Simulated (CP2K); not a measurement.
**PM3 run of Si2NH5Cl (SMILES [SiH2]N[SiH2]Cl)**

What is the energy difference between two shapes of Si2NH5Cl at PM3? 

Program for the calculation: CP2K 2026.2.

4 further runs of the same task are left out: 1 that didn't finish, 3 set aside as unsound or not needed.

## 1. The system as given

The species is Si2NH5Cl (9 atoms), meant as a doublet with charge 0. SMILES: `[SiH2]N[SiH2]Cl`. The coordinates come from a PBE0-D4/def2-TZVP relaxation. This is one conformer, not always the lowest.

Bond lengths: Si1–N2 1.736 Å, N2–Si3 1.714 Å, Si3–Cl4 2.062 Å, Si1–H5 1.493 Å, Si1–H6 1.490 Å, N2–H7 1.012 Å, Si3–H8 1.477 Å, Si3–H9 1.479 Å. Some angles: Si1–N2–Si3 127.7°, N2–Si3–Cl4 113.0°, Si1–N2–H7 115.3°, Si3–N2–H7 115.5°, N2–Si1–H5 109.1°, N2–Si1–H6 106.5°, N2–Si3–H8 108.3°, N2–Si3–H9 109.4°, Cl4–Si3–H8 106.9°, Cl4–Si3–H9 106.1°.

## 2. A single-point energy at PM3

molecule.xyz

```xyz
9

Si     0.495000     1.589200     0.724700
N      0.423900     0.307300    -0.444400
Si    -0.338100    -1.219300    -0.282400
Cl     0.861400    -2.626900     0.629700
H      0.451800     2.902100     0.014500
H     -0.690400     1.420800     1.611100
H      1.069600     0.391300    -1.218800
H     -1.531100    -1.054100     0.572500
H     -0.653600    -1.756500    -1.624100
```

qs.inp

```
&GLOBAL
  PROJECT_NAME qs
  RUN_TYPE ENERGY
  PRINT_LEVEL MEDIUM
&END GLOBAL

&FORCE_EVAL
  METHOD QUICKSTEP
  &DFT
    MULTIPLICITY 2
    UKS T
    &QS
      METHOD PM3
      EPS_DEFAULT 1.0E-10
      &SE
        &COULOMB
          CUTOFF [angstrom] 50
          RC_RANGE [angstrom] 0
        &END COULOMB
        &EXCHANGE
          CUTOFF [angstrom] 50
          RC_RANGE [angstrom] 0
        &END EXCHANGE
      &END SE
    &END QS
    &POISSON
      PERIODIC NONE
      POISSON_SOLVER ANALYTIC
    &END POISSON
    &SCF
      SCF_GUESS ATOMIC
      EPS_SCF 1.0E-07
      MAX_SCF 40
      &OT
        MINIMIZER CG
        PRECONDITIONER FULL_SINGLE_INVERSE
      &END OT
      &OUTER_SCF
        EPS_SCF 1.0E-07
        MAX_SCF 8
      &END OUTER_SCF
    &END SCF
    &PRINT
      &MOMENTS
        PERIODIC F
        REFERENCE COM
        MAX_MOMENT 1
      &END MOMENTS
      &MO_CUBES
        NLUMO 3
        NHOMO -1
        WRITE_CUBE F
      &END MO_CUBES
      &HIRSHFELD OFF
      &END HIRSHFELD
    &END PRINT
  &END DFT
  &SUBSYS
    &CELL
      ABC 12.6 15.5 13.2
      PERIODIC NONE
    &END CELL
    &TOPOLOGY
      COORD_FILE_NAME molecule.xyz
      COORD_FILE_FORMAT XYZ
      &CENTER_COORDINATES
      &END CENTER_COORDINATES
    &END TOPOLOGY
  &END SUBSYS
&END FORCE_EVAL
```

Launch:

```bash
$ OMP_NUM_THREADS=1 cp2k.psmp qs.inp > qs.out
```

Log:

```text
CP2K| version string:                                       CP2K version 2026.2
[...]
 GLOBAL| Method name                                                        CP2K
[...]
 GLOBAL| Run type                                                         ENERGY
[...]
                             - Atoms:                                          9
[...]
                             - Spherical basis functions:                     21
[...]
 Number of electrons:                                                         13
[...]
     1 OT CG       0.80E-01    0.0     0.20106155       -22.2107843751 -2.22E+01
[...]
    30 OT CG       0.39E+00    0.0     0.00000008       -25.8065013808 -1.74E-12
  *** SCF run converged in    30 steps ***
  Core-core repulsion energy [eV]:                           1192.03189960583973
  Core Hamiltonian energy [eV]:                             -1047.09350084753214
  Two-electron integral energy [eV]:                        -1694.33802764976895
  Electronic energy [eV]:                                   -1894.26251467241650
  Total energy [eV]:                                         -702.23061506657700
  Atomic reference energy [eV]:                               700.60627684569295
  Heat of formation [kcal/mol]:                               -37.45813220567793
[...]
 SE_DIPOLE| Moment [Debye]          1.29373966      -1.47106491       1.97449742
 SE_DIPOLE| Derivative [a.u.]       0.00000000       0.00000000       0.00000000
 *** WARNING in qs_scf_post_se.F:140 :: Printing of MO cube files not ***
 *** implemented for Semi-Empirical method.                           ***
 ENERGY| Total FORCE_EVAL ( QS ) energy [hartree]            -25.806501380758771
[...]
```

Run time: 1.7 s. Hardware: 1 thread of Arm Neoverse V1, shared host.

## 3. The distorted shape at the same level

molecule.xyz

```xyz
9

Si     0.475421     1.594959     0.705044
N      0.428183     0.316400    -0.441505
Si    -0.347413    -1.173637    -0.295540
Cl     0.875508    -2.640395     0.604001
H      0.450585     2.897730     0.059749
H     -0.713034     1.419934     1.630419
H      1.051138     0.385939    -1.185651
H     -1.513095    -1.055032     0.616856
H     -0.673055    -1.721980    -1.629212
```

molecule.inp

```
&GLOBAL
  PROJECT molecule
  RUN_TYPE ENERGY
  PRINT_LEVEL MEDIUM
&END

&FORCE_EVAL
  METHOD QUICKSTEP
  &DFT
    CHARGE 0
    MULTIPLICITY 2
    LSD T
    &QS
      METHOD PM3
      EPS_DEFAULT 1.0E-10
      &SE
        &COULOMB
          CUTOFF [angstrom] 50
          RC_RANGE [angstrom] 0
        &END
        &EXCHANGE
          CUTOFF [angstrom] 50
          RC_RANGE [angstrom] 0
        &END
      &END
    &END
    &POISSON
      PERIODIC NONE
      POISSON_SOLVER ANALYTIC
    &END
    &SCF
      SCF_GUESS ATOMIC
      EPS_SCF 1.0E-07
      MAX_SCF 40
      &OT ON
        MINIMIZER CG
        PRECONDITIONER FULL_SINGLE_INVERSE
      &END
      &OUTER_SCF
        EPS_SCF 1.0E-07
        MAX_SCF 8
      &END
    &END
    &PRINT
      &MOMENTS
        PERIODIC F
        REFERENCE COM
        MAX_MOMENT 1
      &END
      &MO_CUBES
        NLUMO 3
        NHOMO -1
        WRITE_CUBE F
      &END
      &HIRSHFELD OFF
      &END
    &END
  &END
  &SUBSYS
    &CELL
      ABC [angstrom] 12.6 15.5 13.3
      PERIODIC NONE
    &END
    &TOPOLOGY
      COORD_FILE_NAME molecule.xyz
      COORD_FILE_FORMAT XYZ
      &CENTER_COORDINATES
      &END
    &END
  &END
&END
```

Launch:

```bash
$ OMP_NUM_THREADS=1 cp2k.psmp -i molecule.inp > molecule.out 2>&1
```

Log:

```text
CP2K| version string:                                       CP2K version 2026.2
[...]
 GLOBAL| Method name                                                        CP2K
[...]
 GLOBAL| Run type                                                         ENERGY
[...]
                             - Atoms:                                          9
[...]
                             - Spherical basis functions:                     21
[...]
 Number of electrons:                                                         13
[...]
     1 OT CG       0.80E-01    0.0     0.20139108       -22.1639206220 -2.22E+01
[...]
    32 OT CG       0.27E+00    0.0     0.00000010       -25.8043994202 -1.79E-12
  *** SCF run converged in    32 steps ***
  Core-core repulsion energy [eV]:                           1192.89216625014660
  Core Hamiltonian energy [eV]:                             -1047.89726041640574
  Two-electron integral energy [eV]:                        -1694.33664728829740
  Electronic energy [eV]:                                   -1895.06558406055433
  Total energy [eV]:                                         -702.17341781040773
  Atomic reference energy [eV]:                               700.60627684569295
  Heat of formation [kcal/mol]:                               -36.13913203942941
[...]
 SE_DIPOLE| Moment [Debye]          1.45910276      -1.85903301       2.11688888
 SE_DIPOLE| Derivative [a.u.]       0.00000000       0.00000000       0.00000000
 *** WARNING in qs_scf_post_se.F:140 :: Printing of MO cube files not ***
 *** implemented for Semi-Empirical method.                           ***
 ENERGY| Total FORCE_EVAL ( QS ) energy [hartree]            -25.804399420179671
[...]
```

It took 1.8 s on 1 thread of Arm Neoverse V1, shared host.

## 4. Outcome

At PM3:

```
                              quantity           value
             first shape: total energy    -25.80650 Eh
            first shape: dipole moment          2.78 D
        first shape: heat of formation  -37.5 kcal/mol
         distorted shape: total energy    -25.80440 Eh
        distorted shape: dipole moment          3.17 D
    distorted shape: heat of formation  -36.1 kcal/mol
energy change with the atoms displaced        0.057 eV
```

With the atoms displaced the energy rises by 0.06 eV (5.5 kJ/mol). The first shape isn't relaxed at this level, so the change isn't measured from a minimum.
